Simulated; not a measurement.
# Li2Ta: one candidate structure, part 2 of 2

Aim: relax Li2Ta from this start, random cell with space group Immm (No. 71), and see where it ends.

DFT PBE, scalar-relativistic, plane waves, PAW. Earlier steps stand in the parts before.

**3. Relaxing cell and atoms**

Contents of input.yaml:

```yaml
crystal:
  lattice:
    - [-3.8143807626, 3.8143807626, 2.4578859405]
    - [3.8143807626, -3.8143807626, 2.4578859405]
    - [3.8143807626, 3.8143807626, -2.4578859405]
  atoms:
    - { symbol: Li, position: [0.3116810947, 0.6883189053, 0.0] }
    - { symbol: Li, position: [0.3116810947, 0.3116810947, 0.6233621894] }
    - { symbol: Li, position: [0.6883189053, 0.6883189053, 0.3766378106] }
    - { symbol: Li, position: [0.6883189053, 0.3116810947, 0.0] }
    - { symbol: Ta, position: [0.75, 0.25, 0.5] }
    - { symbol: Ta, position: [0.25, 0.75, 0.5] }
basis:
  ecutwfc: 420
kpoints:
  mp_grid: { grid: [10, 10, 10] }
hamiltonian:
  xc: pbe
scf:
  occupations: { method: gaussian, width: 0.1 }
output:
  forces: true
  stress: true
  eigenvalues: true
  write_density: true
  write_potential: true
  elf: true
  volumetric_format: npy
relax:
  adjacent_minimum: "off"
  f_tol: 0.01
  max_steps: 80
  cell: { stress_tol: 0.05 }
```

On the command line:

```sh
$ dft run input.yaml --threads 1 --pin off --max-ram 2560MiB --backend cpu --events-out ev --progress --plain --runs-dir out
```

The program printed, shortened:

```text
Warning: RAYON_NUM_THREADS=1 ignored (pool sized by the plan → 1); use --threads N
[...]
Pseudopotentials: kind: paw
Pseudopotential: Li, paw, valence charge 3, recommended cutoff 420 eV (normal), Li.paw
Pseudopotential: Ta, paw, valence charge 13, recommended cutoff 420 eV (normal), Ta.paw
Functional definition: PBE
[...]
Crystal: 6 atoms, lattice volume = 143.044 Å³
Basis set: ecut = 420 eV, 2797 PW (Γ), exchange–correlation on 80×80×80 points (8 copies of the dense FFT grid, shifted against one another)
Bands: 25, of which v1, the nominal top of the filled ones, is band 19 counted from 1 (18 counted from 0)
Symmetry: 16 space group operations
Space group: I4/mmm (ITA 139), of the structure as read, at distance tolerance 5.2e-5 Å
k-points: 102 of 1000
[...]
SCF iter   1: F=—  HF=-20677.590321 eV  |F-HF|=—  |Δ(HF+E_count)|=         —  Δρ=9.21e-3  dr2=1.00e-1  ethr=1.77e-3  ⟨swp⟩=5.2  Hψ=11369  notcnv=0
[...]
  P = ⅓ Tr σ = -0.0093 GPa (-0.093 kbar)
--- Band table (eV; the first three rows and the last of 102) ---
[... band rows left out ...]
[...]
--- Relaxed structure (3 steps of the walk, 3 accepted, 1 SCFs on fresh bases) ---
  F+E_penalty+E_count = -20677.58340305 eV   max|allowed force component| = 2.038e-3 eV/Å   (the final SCF, on the basis selected at the relaxed cell)
  cell:  # Å, volume = 143.3656 Å³
    - [-3.8017977617704655, 3.8017977617704655, 2.479743841743088]
    - [3.8017977617704655, -3.8017977617704655, 2.479743841743088]
    - [3.8017977617704655, 3.8017977617704655, -2.479743841743088]
  atoms:
    - { symbol: Li, position: [0.3109849978592481, 0.689015002140752, 0.0] }
    - { symbol: Li, position: [0.31098499785924816, 0.31098499785924816, 0.6219699957184963] }
    - { symbol: Li, position: [0.689015002140752, 0.689015002140752, 0.3780300042815038] }
    - { symbol: Li, position: [0.689015002140752, 0.3109849978592481, 0.0] }
    - { symbol: Ta, position: [0.75, 0.24999999999999997, 0.49999999999999994] }
    - { symbol: Ta, position: [0.24999999999999997, 0.75, 0.49999999999999994] }
```

Wall time 57 s (1 thread of AMD EPYC 7B13 (Zen 3), shared host); peak memory 0.66 GiB.

Step by step:

```csv
step,energy from step 1 (eV/cell),largest force component (eV/Å),pressure (GPa),volume (Å³)
1,0.0000,0.0037,0.34,143.04
2,-0.0037,0.0066,-0.09,143.90
3,-0.0042,0.0020,-0.01,143.37
4,-0.0042,0.0020,-0.01,143.37
```

Step 1 is the start. Step 4 repeats the geometry before it on a plane-wave basis chosen anew for that cell, so its energy need not be comparable with the rows above.

Lengths and angles in the start's conventional setting:

|  | before | after | change |
| --- | --- | --- | --- |
| a (Å) | 7.629 | 7.604 | -0.3 % |
| b (Å) | 7.629 | 7.604 | -0.3 % |
| c (Å) | 4.916 | 4.959 | +0.9 % |
| volume (Å³/atom) | 23.84 | 23.89 | +0.2 % |
| shortest distance (Å) | 2.458 | 2.480 | +0.9 % |
| space group (0.01 Å) | I4/mmm | I4/mmm | same |

Forces and stress were held to the start's 16 operations: a distortion of lower symmetry was not tested.

The maps below are laid out on this run's own conventional cell (a, b, c = 7.604, 7.604, 4.959 Å).

Density in a lattice plane of the grid's cell (edges 7.60 and 7.60 Å, at 0.000 of the third edge), which holds Li.

Values in e/Å³, 12 rows by 12 columns:
```
0.01 0.01 0.02 0.05 0.12 0.27 0.38 0.27 0.12 0.05 0.02 0.01
0.02 0.02 0.03 0.05 0.10 0.16 0.19 0.16 0.10 0.05 0.03 0.02
0.05 0.05 0.05 0.30 1.34 0.10 0.10 0.10 1.34 0.30 0.05 0.05
0.13 0.12 0.10 1.34 5.34 0.07 0.05 0.07 5.31 1.34 0.10 0.12
0.35 0.27 0.16 0.10 0.07 0.03 0.03 0.03 0.07 0.10 0.16 0.27
0.57 0.38 0.19 0.10 0.05 0.03 0.02 0.03 0.05 0.10 0.19 0.38
0.35 0.27 0.16 0.10 0.07 0.03 0.03 0.03 0.07 0.10 0.16 0.27
0.13 0.12 0.10 1.34 5.31 0.07 0.05 0.07 5.34 1.34 0.10 0.12
0.05 0.05 0.05 0.30 1.34 0.10 0.10 0.10 1.34 0.30 0.05 0.05
0.02 0.02 0.03 0.05 0.10 0.16 0.19 0.16 0.10 0.05 0.03 0.02
0.01 0.01 0.02 0.05 0.12 0.27 0.38 0.27 0.12 0.05 0.02 0.01
0.01 0.01 0.02 0.05 0.13 0.35 0.57 0.35 0.13 0.05 0.02 0.01
```
Columns run along the first of these edges and rows up along the second, over one cell in 12 and 12 even steps from the bottom left corner. Atoms in the plane (fractional): Li at (0.69, 0.31), Li at (0.31, 0.31), Li at (0.69, 0.69), Li at (0.31, 0.69).

ELF in the same plane.

Ten even steps from '0' (0.01) to '9' (1.00):
```
000112344433333444321100
000123455554445555432100
111222345666666654322211
222321000257775200012322
334420154016761145102443
445520599503630599502554
445640388401410498304654
334663000001210000036643
234577521112221112577543
233577765322222356777533
234577521112221112577543
334663000001210000036643
445640389401410488304654
445520599503630599502554
334420154116761045102443
222321000257775200012322
111222345666666654322211
000123455554445555432100
000112344433333444321100
000012344332223344321000
```
Columns run along the first of these edges and rows up along the second, over one cell in 24 and 20 even steps from the bottom left corner. Atoms in the plane (fractional): Li at (0.69, 0.31), Li at (0.31, 0.31), Li at (0.69, 0.69), Li at (0.31, 0.69).

Both are smooth fields of the valence electrons: close to the nuclei they are not physical.

Outside the cores ELF peaks at 0.79 between the atoms, 1.5 Å from Li.

**4. Results**

What follows sums up all 2 parts. Changes of volume or cell count from the first structure of part 1.

Formation energies count from the elements, computed with the same settings in runs not shown here.

| quantity | value |
| --- | --- |
| cell (conventional) | a = 7.604 Å, b = 7.604 Å, c = 4.959 Å, α = 90.00°, β = 90.00°, γ = 90.00° |
| space group | I4/mmm (No. 139) |
| volume | 23.89 Å³/atom |
| gap on the mesh | none (metal) |
| formation energy from the elements | +0.946 eV/atom |

What this shows: The structure ended in another space group than at the start: Immm to I4/mmm. The formation energy of +0.95 eV/atom is positive, so the elements lie lower than this structure; another structure of the compound can lie lower. Spin-orbit coupling is left out for Ta.
